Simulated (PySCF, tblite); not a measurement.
# C6H16SeSi: geometry, infrared bands and NMR shifts

Wanted: the infrared bands and NMR shifts of C6H16SeSi (`CC(C)[Se][Si](C)(C)C`), by calculation.

Programs: tblite 0.8.0 and PySCF 2.14.0, with density-fitted response routines of our own. Each step states its level of theory. These are calculated values for one molecule in the gas phase, unless marked as measured. Atoms are numbered from 0 throughout.

## Step 1: Starting geometry

24 atoms, charge 0, multiplicity 1; geometry from: force field or distance geometry start.

Bonds of the start (Å): C0–C1 1.49, C1–C2 1.53, C1–Se3 1.90, Se3–Si4 2.24, Si4–C5 1.86, Si4–C6 1.89, Si4–C7 1.88, C0–H8 1.11, C0–H9 1.11, C0–H10 1.12, C1–H11 1.14, C2–H12 1.10, C2–H13 1.11, C2–H14 1.08, C5–H15 1.14, C5–H16 1.10, C5–H17 1.12, C6–H18 1.12, C6–H19 1.10, C6–H20 1.11, C7–H21 1.10, C7–H22 1.12, C7–H23 1.09.

## Step 2: Relaxing the molecule with GFN2-xTB

Job settings and geometry (Å):

```
{"job": {"kind": "relax", "xc": "GFN2-xTB", "basis": "xTB"}, "charge": 0, "multiplicity": 1}
C      2.003100    -1.016600    -0.728300
C      2.148400    -0.195800     0.502400
C      3.122000     0.952100     0.218200
Se     0.570600     0.549500     1.261000
Si    -1.361600     0.120000     0.209700
C     -1.797600    -1.683300     0.171000
C     -1.479600     0.909000    -1.504200
C     -2.723200     0.953600     1.209300
H      1.487200    -1.966500    -0.498100
H      1.496600    -0.468100    -1.549100
H      3.015700    -1.324200    -1.092900
H      2.649900    -0.816100     1.317600
H      3.364300     0.946300    -0.854100
H      2.613900     1.924700     0.406600
H      3.981000     0.845700     0.869800
H     -2.141700    -2.010300     1.207300
H     -2.528300    -1.950400    -0.604600
H     -0.850800    -2.246500    -0.001300
H     -2.543600     1.249700    -1.606900
H     -1.294900     0.185100    -2.307300
H     -0.875200     1.836200    -1.555800
H     -3.467200     1.404300     0.531700
H     -3.163100     0.159100     1.861400
H     -2.237400     1.662200     1.878200
```

The run is started by

```
$ OMP_NUM_THREADS=1 python probes_run.py task.json out
```

One launch serves the whole session: the jobs run in the order shown.

Log:

```text
step      E/eV     max force
  0    -704.26367    2.181
  1    -704.56776    1.207
  2    -704.69317    0.653
  3    -704.75628    0.576
  4    -704.82126    0.561
  5    -704.85436    0.418
  6    -704.87792    0.334
  7    -704.89146    0.245
  8    -704.90197    0.319
  9    -704.91178    0.320
 10    -704.91935    0.232
 11    -704.92440    0.185
 12    -704.92890    0.167
 13    -704.93416    0.204
 14    -704.94006    0.220
 15    -704.94531    0.158
 16    -704.94936    0.156
 17    -704.95274    0.148
 18    -704.95596    0.132
 19    -704.95904    0.107
 20    -704.96181    0.087
 21    -704.96417    0.110
 22    -704.96628    0.137
 23    -704.96853    0.148
 24    -704.97113    0.103
 25    -704.97397    0.136
 26    -704.97688    0.141
 27    -704.97995    0.127
 28    -704.98348    0.118
 29    -704.98779    0.152
 30    -704.99245    0.146
 31    -704.99603    0.171
 32    -704.99801    0.148
 33    -704.99916    0.086
 34    -705.00009    0.080
 35    -705.00085    0.076
 36    -705.00141    0.068
 37    -705.00182    0.055
 38    -705.00220    0.053
 39    -705.00263    0.064
 40    -705.00317    0.080
 41    -705.00398    0.110
 42    -705.00511    0.141
 43    -705.00634    0.117
 44    -705.00737    0.073
 45    -705.00819    0.068
 46    -705.00904    0.083
 47    -705.01010    0.100
 48    -705.01128    0.082
 49    -705.01240    0.068
 50    -705.01350    0.098
 51    -705.01475    0.136
 52    -705.01600    0.117
 53    -705.01692    0.048
 54    -705.01751    0.048
 55    -705.01807    0.080
 56    -705.01891    0.115
 57    -705.02007    0.109
 58    -705.02134    0.085
 59    -705.02247    0.070
 60    -705.02343    0.098
 61    -705.02419    0.147
 62    -705.02545    0.092
 63    -705.02693    0.055
 64    -705.02804    0.101
 65    -705.02939    0.146
 66    -705.03122    0.145
 67    -705.03332    0.094
 68    -705.03523    0.077
 69    -705.03674    0.077
 70    -705.03778    0.102
 71    -705.03883    0.103
 72    -705.04002    0.078
 73    -705.04188    0.099
 74    -705.04320    0.129
 75    -705.04534    0.108
 76    -705.04686    0.085
 77    -705.04839    0.101
 78    -705.05047    0.144
 79    -705.05246    0.133
 80    -705.05508    0.084
 81    -705.05669    0.086
 82    -705.05885    0.133
 83    -705.06123    0.137
 84    -705.06286    0.181
 85    -705.06433    0.109
 86    -705.06565    0.074
 87    -705.06733    0.091
 88    -705.06955    0.132
 89    -705.07324    0.180
 90    -705.07758    0.200
 91    -705.08320    0.187
 92    -705.08959    0.194
 93    -705.09369    0.386
 94    -705.09517    0.448
 95    -705.10747    0.159
 96    -705.11348    0.172
 97    -705.12553    0.294
 98    -705.13026    0.156
 99    -705.13392    0.157
100    -705.13921    0.154
101    -705.14157    0.135
102    -705.14649    0.106
103    -705.14878    0.120
104    -705.15018    0.148
105    -705.15269    0.104
106    -705.15691    0.152
107    -705.16143    0.152
108    -705.16556    0.149
109    -705.17007    0.143
110    -705.17381    0.239
111    -705.17835    0.150
112    -705.18270    0.128
113    -705.18877    0.163
114    -705.19228    0.165
115    -705.19559    0.136
116    -705.19775    0.102
117    -705.19941    0.079
118    -705.20076    0.085
119    -705.20176    0.063
120    -705.20306    0.070
121    -705.20430    0.066
122    -705.20584    0.085
123    -705.20774    0.104
124    -705.21011    0.100
125    -705.21281    0.122
126    -705.21556    0.143
127    -705.21816    0.130
128    -705.22011    0.105
129    -705.22127    0.060
130    -705.22178    0.051
131    -705.22232    0.049
132    -705.22294    0.056
133    -705.22355    0.049
134    -705.22395    0.032
135    -705.22420    0.029
136    -705.22443    0.029
137    -705.22471    0.032
138    -705.22500    0.035
139    -705.22527    0.030
140    -705.22554    0.029
141    -705.22590    0.037
142    -705.22640    0.052
143    -705.22706    0.061
144    -705.22787    0.064
145    -705.22881    0.065
146    -705.22984    0.062
147    -705.23088    0.068
148    -705.23178    0.066
149    -705.23246    0.054
150    -705.23290    0.047
151    -705.23334    0.057
152    -705.23372    0.047
153    -705.23411    0.033
154    -705.23438    0.035
155    -705.23472    0.038
156    -705.23510    0.052
157    -705.23555    0.060
158    -705.23609    0.060
159    -705.23682    0.060
160    -705.23754    0.064
161    -705.23813    0.089
162    -705.23875    0.072
163    -705.23953    0.053
164    -705.24062    0.054
165    -705.24154    0.074
166    -705.24252    0.084
167    -705.24320    0.061
168    -705.24369    0.039
169    -705.24401    0.030
170    -705.24422    0.035
171    -705.24437    0.030
172    -705.24447    0.019
173    -705.24457    0.017
174    -705.24464    0.019
175    -705.24469    0.013
176    -705.24472    0.012
177    -705.24475    0.011
178    -705.24478    0.013
179    -705.24483    0.014
180    -705.24487    0.015
181    -705.24493    0.017
182    -705.24500    0.018
183    -705.24508    0.023
184    -705.24517    0.022
185    -705.24524    0.016
186    -705.24530    0.014
187    -705.24534    0.010
188    -705.24538    0.012
189    -705.24540    0.014
190    -705.24542    0.012
191    -705.24543    0.011
192    -705.24544    0.010
```

Relaxation path: (not every step is listed)

| step | energy from step 0 (eV) | largest force (eV/Å) |
| --- | --- | --- |
| 0 | 0.0000 | 2.1807 |
| 1 | -0.3041 | 1.2072 |
| 2 | -0.4295 | 0.6526 |
| 3 | -0.4926 | 0.5765 |
| 4 | -0.5576 | 0.5607 |
| 5 | -0.5907 | 0.4183 |
| 6 | -0.6142 | 0.3335 |
| 7 | -0.6278 | 0.2446 |
| 8 | -0.6383 | 0.3189 |
| 25 | -0.7103 | 0.1355 |
| 42 | -0.7414 | 0.1409 |
| 59 | -0.7588 | 0.0696 |
| 76 | -0.7832 | 0.0847 |
| 93 | -0.8300 | 0.3858 |
| 110 | -0.9101 | 0.2393 |
| 127 | -0.9545 | 0.1301 |
| 144 | -0.9642 | 0.0635 |
| 161 | -0.9745 | 0.0886 |
| 178 | -0.9811 | 0.0135 |
| 187 | -0.9817 | 0.0103 |
| 188 | -0.9817 | 0.0122 |
| 189 | -0.9817 | 0.0139 |
| 190 | -0.9817 | 0.0122 |
| 191 | -0.9818 | 0.0110 |
| 192 | -0.9818 | 0.0097 |

Close pairs (by a distance rule), those that changed most:

| bond | before (Å) | after (Å) | change (Å) |
| --- | --- | --- | --- |
| C1–Se3 | 1.903 | 2.005 | +0.102 |
| Se3–Si4 | 2.241 | 2.332 | +0.090 |
| Si4–C5 | 1.856 | 1.912 | +0.056 |
| C5–H15 | 1.140 | 1.086 | -0.054 |
| C1–H11 | 1.141 | 1.095 | -0.046 |
| C6–H18 | 1.122 | 1.086 | -0.036 |
| C7–H22 | 1.118 | 1.086 | -0.032 |
| C0–H10 | 1.119 | 1.090 | -0.030 |

The next job starts from the end point, and lists it.

## Step 3: Vibrational analysis with GFN2-xTB

Job settings and geometry (Å):

```
{"job": {"kind": "ir", "xc": "GFN2-xTB", "basis": "xTB"}, "charge": 0, "multiplicity": 1}
C      1.916213    -1.394186    -0.433460
C      2.170086    -0.243783     0.520370
C      2.581826     1.028843    -0.195030
Se     0.591952     0.086098     1.711703
Si    -1.265101     0.130017     0.302431
C     -1.793671    -1.648880    -0.157751
C     -1.014216     1.179121    -1.275992
C     -2.586693     0.943239     1.406956
H      1.563078    -2.271469     0.104502
H      1.173908    -1.118342    -1.179662
H      2.840802    -1.654628    -0.947931
H      2.943139    -0.526935     1.241809
H      3.505109     0.858587    -0.748361
H      1.813059     1.344883    -0.896069
H      2.750331     1.831737     0.520060
H     -1.849190    -2.271651     0.730459
H     -2.773500    -1.648436    -0.625487
H     -1.099319    -2.119660    -0.846953
H     -1.966363     1.327413    -1.775794
H     -0.344949     0.703059    -1.986450
H     -0.611318     2.159241    -1.038293
H     -3.571204     0.884030     0.954802
H     -2.627781     0.451393     2.374272
H     -2.357932     1.990072     1.581287
```

Log:

```text
mode    cm-1     km/mol
  1      40.8      0.94
  2      67.9      0.54
  3      87.2      0.02
  4      99.1      0.23
  5     106.1      0.05
  6     133.1      0.56
  7     137.8      0.71
  8     149.0      0.32
  9     170.6      4.26
 10     183.8      6.19
 11     190.9      5.87
 12     220.9      0.51
 13     248.4      1.26
 14     263.7      2.05
 15     282.6      0.11
 16     313.6     48.95
 17     410.1      0.30
 18     506.6      2.57
 19     639.4     36.04
 20     727.2     17.00
 21     734.9     10.23
 22     772.7      0.27
 23     788.1      2.63
 24     795.0      3.24
 25     846.9    164.72
 26     849.9    154.91
 27     853.6    346.81
 28     922.5      1.87
 29     941.3      1.24
 30     973.5      0.03
 31    1050.3     11.27
 32    1142.4      6.02
 33    1158.6     32.20
 34    1225.6     46.77
 35    1296.2      3.50
 36    1362.3     16.87
 37    1363.4     19.94
 38    1366.3      3.15
 39    1402.2      7.42
 40    1412.9      3.31
 41    1471.3      0.04
 42    1475.4      0.69
 43    1476.1      1.05
 44    1477.5      0.42
 45    1481.1      1.95
 46    1483.5      0.68
 47    1488.2      1.15
 48    1491.3      0.48
 49    1493.9      5.68
 50    1500.1      2.74
 51    2923.3     18.12
 52    3002.5      3.10
 53    3007.2     94.47
 54    3026.6     16.55
 55    3029.8     18.47
 56    3031.4     20.87
 57    3035.1      7.64
 58    3036.9     18.39
 59    3038.8      1.10
 60    3040.0      5.95
 61    3041.6     16.94
 62    3042.6     19.24
 63    3043.3     33.20
 64    3045.5     14.77
 65    3046.9     19.38
 66    3049.3     72.14
```

Which atoms move in the most intense modes:

| cm⁻¹ | km/mol | atoms |
| --- | --- | --- |
| 314 | 49.0 | Si4 53 %, Se3 23 % |
| 639 | 36.0 | C5 24 %, C6 23 %, C7 19 %, Si4 14 % |
| 847 | 164.7 | Si4 20 %, H19 16 %, H20 15 %, H23 15 % |
| 850 | 154.9 | Si4 19 %, H17 16 %, H15 14 %, H22 12 % |
| 854 | 346.8 | H21 17 %, H16 14 %, H18 13 % |
| 1226 | 46.8 | H11 61 %, C1 13 % |
| 3007 | 94.5 | H10 57 %, H12 34 % |
| 3049 | 72.1 | H21 65 %, H18 12 % |

## Step 4: Shielding tensors: PBE0/pcSseg-1

Settings changed since step 3:

```diff
@@ -1,2 +1,2 @@
-{"job": {"kind": "ir", "xc": "GFN2-xTB", "basis": "xTB"}, "charge": 0, "multiplicity": 1}
+{"job": {"kind": "nmr", "xc": "PBE0", "basis": "pcSseg-1"}, "charge": 0, "multiplicity": 1}
 C      1.916213    -1.394186    -0.433460
```

Level: GIAO PBE0/pcSseg-1 NMR shielding, non-relativistic, gas phase.

Log:

```text
coarse grid: 84376 points
cycle   1  E = -2928.2892344658  dE = -6.747e-01  |g| = 8.529e-01  |ddm| = 4.321e+00
cycle   2  E = -2928.2878188157  dE =  1.416e-03  |g| = 6.775e-01  |ddm| = 9.471e-01
cycle   3  E = -2928.3790656424  dE = -9.125e-02  |g| = 1.236e-01  |ddm| = 5.603e-01
cycle   4  E = -2928.3827913952  dE = -3.726e-03  |g| = 3.404e-02  |ddm| = 1.758e-01
cycle   5  E = -2928.3831425927  dE = -3.512e-04  |g| = 1.239e-02  |ddm| = 6.015e-02
cycle   6  E = -2928.3831682167  dE = -2.562e-05  |g| = 1.737e-03  |ddm| = 1.033e-02
cycle   7  E = -2928.3831688855  dE = -6.688e-07  |g| = 9.401e-04  |ddm| = 3.129e-03
final grid: 178200 points
cycle   8  E = -2928.3832779729  dE =  8.223e-08  |g| = 1.356e-03  |ddm| = 3.975e-03
cycle   9  E = -2928.3832773191  dE =  6.539e-07  |g| = 2.036e-03  |ddm| = 3.534e-03
cycle  10  E = -2928.3832784615  dE = -1.142e-06  |g| = 1.515e-04  |ddm| = 2.112e-03
cycle  11  E = -2928.3832784654  dE = -3.859e-09  |g| = 9.188e-06  |ddm| = 1.483e-04
cycle  12  E = -2928.3832784654  dE = -4.547e-12  |g| = 6.770e-06  |ddm| = 1.996e-05
converged SCF energy = -2928.3832784654

GIAO shielding tensors (ppm)
atom      isotropic    diamagn.    paramagn.     s11        s22        s33       span
  0 C      155.573     250.299     -94.726    136.362    150.293    180.063     43.701
  1 C      142.234     249.082    -106.848    123.316    136.570    166.817     43.501
  2 C      155.906     248.397     -92.491    134.901    150.061    182.757     47.856
  3 Se    1659.877    3004.777   -1344.900   1243.446   1514.166   2222.017    978.571
  4 Si     325.867     880.258    -554.391    295.868    335.482    346.251     50.382
  5 C      179.085     255.208     -76.123    168.515    177.252    191.489     22.974
  6 C      181.369     256.089     -74.720    173.885    181.672    188.548     14.663
  7 C      185.188     253.962     -68.774    177.117    184.294    194.153     17.035
  8 H       29.782      32.184      -2.402     25.433     28.806     35.106      9.673
  9 H       30.366      33.859      -3.493     26.198     31.667     33.231      7.033
 10 H       30.197      30.298      -0.101     25.291     26.944     38.355     13.065
 11 H       28.754      32.719      -3.965     23.913     26.345     36.003     12.090
 12 H       30.382      29.477       0.905     25.580     26.894     38.671     13.090
 13 H       30.274      32.289      -2.015     25.170     31.984     33.669      8.499
 14 H       29.883      30.791      -0.908     25.285     28.100     36.263     10.979
 15 H       31.242      31.452      -0.210     27.118     29.135     37.473     10.355
 16 H       31.474      30.361       1.113     26.781     28.373     39.267     12.486
 17 H       31.080      33.285      -2.205     26.437     30.680     36.123      9.687
 18 H       31.334      30.682       0.652     26.676     28.351     38.974     12.298
 19 H       31.092      33.533      -2.440     26.768     30.252     36.257      9.488
 20 H       31.213      32.350      -1.137     27.166     29.396     37.078      9.912
 21 H       31.649      29.427       2.223     26.861     28.487     39.599     12.738
 22 H       31.448      30.676       0.772     26.354     30.085     37.905     11.551
 23 H       31.390      30.944       0.446     26.762     29.418     37.989     11.227
```

Wall time 62 s (1 thread of Arm Neoverse V2, shared host); peak memory 1.1 GiB.

The references, computed at this level on geometries of the same kind, shield at (ppm): 1H TMS 31.72, 13C TMS 186.9, 29Si TMS 349.2, 77Se Me2Se 1758. Their shielding less the atom's gives the shift. The references are single molecules in the gas phase. Atoms listed in one row are averaged.

| atoms | environment | σ (ppm) | δ (ppm) |
| --- | --- | --- | --- |
| C1 | sp3 CH bonded to Se | 142.2 | 44.7 |
| C0, C2 | methyl carbon | 155.7 | 31.2 |
| C5, C6, C7 | methyl carbon bonded to Si | 181.9 | 5.0 |
| H11 | hydrogen on an sp3 CH bonded to Se | 28.75 | 2.96 |
| H8, H9, H10, H12, H13, H14 | hydrogen on a methyl carbon | 30.15 | 1.57 |
| H15, H16, H17, H18, H19 and 4 more | hydrogen on a methyl carbon bonded to Si | 31.32 | 0.39 |
| Se3 | selenium bonded to C, Si | 1660 | 98 |
| Si4 | silicon bonded to 3 C, Se | 325.9 | 23.3 |

The run also stored atomic charges by several schemes (e):

| atoms | Mulliken | IAO | Hirshfeld | ESP fit |
| --- | --- | --- | --- | --- |
| C0, C2 | -0.20 | -0.41 | -0.13 | -0.65 |
| C1 | -0.41 | -0.17 | -0.02 | 0.33 |
| Se3 | -0.37 | -0.19 | -0.08 | -0.44 |
| Si4 | 0.89 | 0.93 | 0.37 | 0.86 |
| C5, C6, C7 | -0.61 | -0.71 | -0.22 | -0.70 |

Mayer bond orders: C0–C1 1.01, C1–C2 1.00, C1–Se3 1.01, Se3–Si4 0.93, Si4–C5 0.96, Si4–C6 0.95, Si4–C7 0.97.

The fields below are evaluated on a grid from the run's orbitals.

Frontier orbitals at PBE0/pcSseg-1, with the share of their density that lies nearest to each atom:

| orbital | energy (eV) | lies on |
| --- | --- | --- |
| HOMO | -6.14 | Se3 79 % |
| LUMO | 0.34 | Se3 32 %; C1 19 %; Si4 9 % |

ELF in a plane through or near 5 of the atoms.

Ten even steps from '0' (0.00) to '9' (0.99):
```
0000000000000000000000000000
0000000000000000000000000000
0000000000000000000000000000
0000000001210000111000000000
0000000015870023354200000000
0000037547981046667531000000
0000089976871026345651000000
0000179978251004866420000000
0000003466640024677200000000
0000000036510130522202530000
0000366355310241743649995000
0001999846400134116669996000
0002999744730002322238982000
0000365566630000000111100000
0000001464200000000110000000
0000000231000000000000000000
0000000000000000000000000000
0000000000000000000000000000
0000000000000000000000000000
0000000000000000000000000000
```
The map spans 12.6 Å across and 9.9 Å up, centred on the molecule. Atoms in the plane (x, y in Å): C0 (-2.0, 1.3), C2 (-2.5, -1.2), Si4 (1.3, -0.1), C5 (1.6, 1.8), H12 (-3.5, -1.1).

log10 of the density (e/Å³) in the same plane.

Ten even steps from ' ' (-4.0) to '@' (1.5):
```
                                                        
                              ..........                
              ................::::--::::..              
          ....::--------::::--==========--::..          
        ..::----====++==----==++++**++++==::..          
      ..::--==++********====++**######**++--::..        
      ..::==++**######**++==++**##@@##**++==::..        
      ..--==++####@@##**++==++**######**++--::..        
      ..::==++**######**++==++**####**++==----::..      
      ..::--==++******++++++++**@@##**++++====--::      
      ::==++++********++++++****@@%%********++==--..    
    ..--==**########**++==++++****************++--..    
    ..--==**####@@##**++====++++++++++++++++++==--..    
      ::==++++**##****++======================--::      
      ..----==++**++++==----====----======----::..      
        ..::--======----::::::--::::::--::::....        
          ..::::----::::....................            
              ......                                    
                                                        
                                                        
```
The map spans 12.6 Å across and 9.9 Å up, centred on the molecule. Atoms in the plane (x, y in Å): C0 (-2.0, 1.3), C2 (-2.5, -1.2), Si4 (1.3, -0.1), C5 (1.6, 1.8), H12 (-3.5, -1.1).

On the surface of density 0.002 e/bohr³ the electrostatic potential runs from -1.11 V near Se3 to 0.78 V near H19.

## Step 5: Outcome

```
                                                               quantity                 value
                              strongest single infrared mode (GFN2-xTB)  854 cm⁻¹, 347 km/mol
                                           zero-point energy (GFN2-xTB)        128.0 kcal/mol
13C shifts against TMS (PBE0/pcSseg-1, means over atoms taken as alike)   44.7, 31.2, 5.0 ppm
 1H shifts against TMS (PBE0/pcSseg-1, means over atoms taken as alike)  2.96, 1.57, 0.39 ppm
                              77Se shifts against Me2Se (PBE0/pcSseg-1)                98 ppm
                                29Si shifts against TMS (PBE0/pcSseg-1)              23.3 ppm
                                  surface potential, least and greatest    -1.11 V and 0.78 V
```

**Reading.** Relaxing lowered the energy by 0.982 eV in 192 steps; the close pair that moved most is C1–Se3, from 1.903 to 2.005 Å. All 66 modes are real, so the xTB geometry is a minimum. GFN2-xTB is a fitted tight-binding method: band positions and strengths are rough. Its intensities can rank the bands wrongly. At PBE0/pcSseg-1: The widest tensor belongs to Se3: span 979 ppm, with a paramagnetic part of -1345 ppm. Spin-orbit coupling is left out, which matters for shieldings and couplings at and beside the heavy atoms.
